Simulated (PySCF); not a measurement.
# IrSe₃⁺: singlet, from a PBE minimum start

Where does singlet IrSe₃⁺ go from a PBE minimum start, is the end point a minimum, and what are its modes, charges and moments?

Computed with PySCF 2.14.0. Level: PBE0, basis Ir def2-SVP with ECP60, Se def2-SVP, scalar-relativistic core potentials, no spin–orbit coupling, density fitting.

### Step 1. Starting geometry

4 atoms, charge 1, spin multiplicity 1.

Bond lengths: Ir1–Se2 2.219 Å, Ir1–Se3 2.219 Å, Ir1–Se4 2.219 Å. Angles: Se2–Ir1–Se3 120.0°, Se2–Ir1–Se4 120.0°, Se3–Ir1–Se4 120.0°.

```xyz
4
charge 1 multiplicity 1
Ir    0.0000    0.0000    0.0000
Se    2.2190    0.0000    0.0000
Se   -1.1095    1.9217    0.0000
Se   -1.1095   -1.9217    0.0000
```

### Step 2. The SCF at the typed geometry

The steps below are one call of a driver around PySCF. For each, scf.py gives the equivalent set-up of the SCF; relaxations use the driver's own optimiser. After this first run the driver tries any further starts and a stability analysis.

scf.py

```python
from pyscf import gto, scf, dft
mol = gto.M(atom='''
Ir    -0.000000     0.000000     0.000000
Se     2.219020    -0.000010    -0.000000
Se    -1.109500     1.921740    -0.000000
Se    -1.109520    -1.921720     0.000000''',
    basis={'Ir': 'def2-SVP', 'Se': 'def2-SVP'},
    ecp={'Ir': 'def2-SVP'},
    charge=1, spin=0)
mf = dft.RKS(mol, xc='PBE0')
mf.grids.atom_grid = (50, 194)
aux = {'Ir': 'def2-universal-JKFIT', 'Se': 'def2-universal-JKFIT'}
mf = mf.density_fit(auxbasis=aux)
mf.conv_tol = 1e-08
mf.diis_space = 10
mf.max_cycle = 60
mf.init_guess = 'minao'
mf.verbose = 4
mf.kernel()
```

Started as:

```console
$ OMP_NUM_THREADS=4 python axn.py task.json out
```

The program printed, shortened:

```text
[... the frontier levels of the middle cycles are left out ...]
init E= -7292.92106125152
  HOMO = -0.518242628737045  LUMO = -0.498531281588918  gap/eV = 0.53637
cycle= 1 E= -7306.18817017659  delta_E= -13.3  |g|= 1.77  |ddm|= 8.62
  HOMO = -0.0738799263265736  LUMO = -0.038641576961449  gap/eV = 0.95888
cycle= 2 E= -7296.93802988591  delta_E= 9.25  |g|= 4.81  |ddm|= 11.7
  HOMO = -0.462539349500897  LUMO = -0.397931309507771  gap/eV = 1.75807
cycle= 3 E= -7306.9157579909  delta_E= -9.98  |g|= 0.648  |ddm|= 11.4
cycle= 4 E= -7307.01774752549  delta_E= -0.102  |g|= 0.199  |ddm|= 0.503
cycle= 5 E= -7307.02207769115  delta_E= -0.00433  |g|= 0.125  |ddm|= 0.116
cycle= 6 E= -7307.02533642113  delta_E= -0.00326  |g|= 0.0516  |ddm|= 0.0831
cycle= 7 E= -7307.02560864905  delta_E= -0.000272  |g|= 0.0383  |ddm|= 0.0578
cycle= 8 E= -7307.0259874976  delta_E= -0.000379  |g|= 0.00794  |ddm|= 0.0339
cycle= 9 E= -7307.02600040373  delta_E= -1.29e-05  |g|= 0.00292  |ddm|= 0.00565
cycle= 10 E= -7307.02600155934  delta_E= -1.16e-06  |g|= 0.00175  |ddm|= 0.00145
cycle= 11 E= -7307.02600222637  delta_E= -6.67e-07  |g|= 0.000227  |ddm|= 0.00126
cycle= 12 E= -7307.02600223088  delta_E= -4.51e-09  |g|= 0.00016  |ddm|= 0.000264
cycle= 13 E= -7307.02600223875  delta_E= -7.87e-09  |g|= 3.96e-06  |ddm|= 0.000184
  HOMO = -0.454040198349938  LUMO = -0.369540383369774  gap/eV = 2.29936
Extra cycle  E= -7307.0260022387  delta_E= 4.73e-11  |g|= 1.57e-05  |ddm|= 1.79e-05
converged SCF energy = -7307.0260022387
```

This step, with its further starts and checks, needed 13 s of wall time on 4 threads of Intel Xeon at 2.50GHz (Skylake/Cascade Lake), shared host.

No lower closed-shell solution turned up in the test of internal stability.

### Step 3. PBE minimum start, singlet: relaxation

The program finds D3h symmetry in the start, which this walk keeps. The walk stops when the largest gradient is under 0.0003 Eh/bohr and the energy has settled too.

Changes to scf.py since step 2:

```diff
@@ -3,4 +3,4 @@
-Ir    -0.000000     0.000000     0.000000
-Se     2.219020    -0.000010    -0.000000
-Se    -1.109500     1.921740    -0.000000
-Se    -1.109520    -1.921720     0.000000''',
+Ir    -0.000000    -0.000000     0.000000
+Se     2.219021    -0.000012     0.000000
+Se    -1.109500     1.921735     0.000000
+Se    -1.109521    -1.921723     0.000000''',
@@ -17 +16,0 @@
-mf.init_guess = 'minao'
```

The optimiser's trace:

```csv
step,energy (Eh),change (kJ/mol),largest symmetric gradient (Eh/bohr)
0,-7307.026002,0.00,0.01755
1,-7307.027627,-4.26,0.00003
```

The walk took 17 s.

Geometry (Å) and forces (eV/Å) at some steps:

```
step 0
Ir   0.000   0.000   0.000   0.008   0.000   0.000
Se   2.219   0.000   0.000  -0.902   0.000   0.000
Se  -1.109   1.922   0.000   0.447  -0.784   0.000
Se  -1.110  -1.922   0.000   0.447   0.784   0.000
step 1
Ir   0.000   0.000   0.000   0.009   0.000   0.000
Se   2.188   0.000   0.000   0.001   0.000   0.000
Se  -1.094   1.895   0.000  -0.005  -0.001   0.000
Se  -1.094  -1.895   0.000  -0.005   0.001   0.000
```

It settles in D3h symmetry, 4.3 kJ/mol below the start, after 1 steps: Ir–Se 2.188 Å (×3); Se–Ir–Se 120.0° (×3).

### Step 4. Hessian and properties

On the finer grid the gradient is checked again; gradients at displacements of ±0.02 bohr then give force constants and infrared intensities.

Changes to scf.py since step 3:

```diff
@@ -3,4 +3,4 @@
-Ir    -0.000000    -0.000000     0.000000
-Se     2.219021    -0.000012     0.000000
-Se    -1.109500     1.921735     0.000000
-Se    -1.109521    -1.921723     0.000000''',
+Ir     0.000000     0.000000     0.000000
+Se     2.187758    -0.000012     0.000000
+Se    -1.093868     1.894660     0.000000
+Se    -1.093890    -1.894648     0.000000''',
@@ -11 +11 @@
-mf.grids.atom_grid = (50, 194)
+mf.grids.atom_grid = (75, 302)
@@ -14 +14 @@
-mf.conv_tol = 1e-08
+mf.conv_tol = 1e-10
```

This SCF starts from the last density.

Log of the central SCF (cycles and frontier levels):

```text
init E= -7307.02763545538
  HOMO = -0.454641534437871  LUMO = -0.367343694013099  gap/eV = 2.37550
cycle= 1 E= -7307.02763545537  delta_E= 9.09e-12  |g|= 4.95e-06  |ddm|= 7.14e-06
  HOMO = -0.454641569992161  LUMO = -0.367344639594014  gap/eV = 2.37547
Extra cycle  E= -7307.02763545524  delta_E= 1.31e-10  |g|= 2.08e-05  |ddm|= 2.92e-05
converged SCF energy = -7307.02763545524
```

The whole step took 79 s.

Geometry: D3h; Ir–Se 2.188 Å (×3); Se–Ir–Se 120.0° (×3).

Modes, for the most abundant isotopes:

```tsv
symmetry	ω (cm⁻¹)	IR (km/mol)	type
a2''	68	1.9	bend
e'	101	6.4	bend
a1'	326	0.0	stretch
e'	381	6.2	stretch
```

No imaginary mode, so this is a minimum.

Properties at this point:

```
Dipole moment about the centre of mass                          : 0.00 D
Highest occupied level                                          : -12.37 eV
Lowest empty level                                              : -10.00 eV
Rotational constants                                            : 0.02938, 0.02938, 0.01469 cm⁻¹
Zero-point energy                                               : 8.1 kJ/mol
Principal polarisabilities                                      : 52.3, 136.0, 136.0 bohr³
Principal traceless quadrupole moments about the centre of mass : -13.55, 6.77, 6.77 D Å
Entropy at 298.15 K and 1 bar                                   : 360.7 J/(mol K)
Heat capacity Cp at 298.15 K                                    : 77.2 J/(mol K)
Enthalpy at 298.15 K above 0 K                                  : 18.60 kJ/mol
Rotational symmetry number                                      : 6
```

Charges (e) and bond orders:

```
   atom  Mulliken  Löwdin  polar tensor  Mayer order to Ir1
    Ir1      0.31   -0.60          0.43                   –
Se2,3,4      0.23    0.53          0.19                1.66
```

Outer orbital energies (eV). occupied: -16.64, -15.84, -15.84, -13.80, -13.60, -13.60, -13.17, -12.37; empty: -10.00, -10.00, -8.63, -8.63.

Mulliken populations on Ir1 (outside its core potential): s 2.87, p 6.23, d 7.56, f 0.04.

### Step 5. Would spin polarisation lower it?

At the lowest minimum the closed shell is tested against spin polarisation, on the (50, 194) grid. It is stable.

### Step 6. Results

| quantity | value |
| --- | --- |
| minimum | singlet, D3h |
| geometry | Ir–Se 2.188 Å (×3); Se–Ir–Se 120.0° (×3) |
| wavenumbers (cm⁻¹) | 68 (a2''), 101 (e'), 326 (a1'), 381 (e') |
| dipole moment (centre of mass) | 0.00 D |
| highest occupied, lowest empty level | -12.37, -10.00 eV |
| polar-tensor charge of Ir1 | +0.43 e |
| zero-point energy | 8.1 kJ/mol |
| entropy at 298.15 K | 360.7 J/(mol K) |

**Reading.** The PBE minimum start keeps its D3h symmetry and ends in a minimum. The strongest infrared band lies at 101 cm⁻¹ (e', bend). Other starts or spin states, not run here, may lie lower. Spin–orbit coupling, left out here, can matter for elements this heavy.

The search up to here needed 1.9 min of wall time on 4 threads of Intel Xeon at 2.50GHz (Skylake/Cascade Lake), shared host.
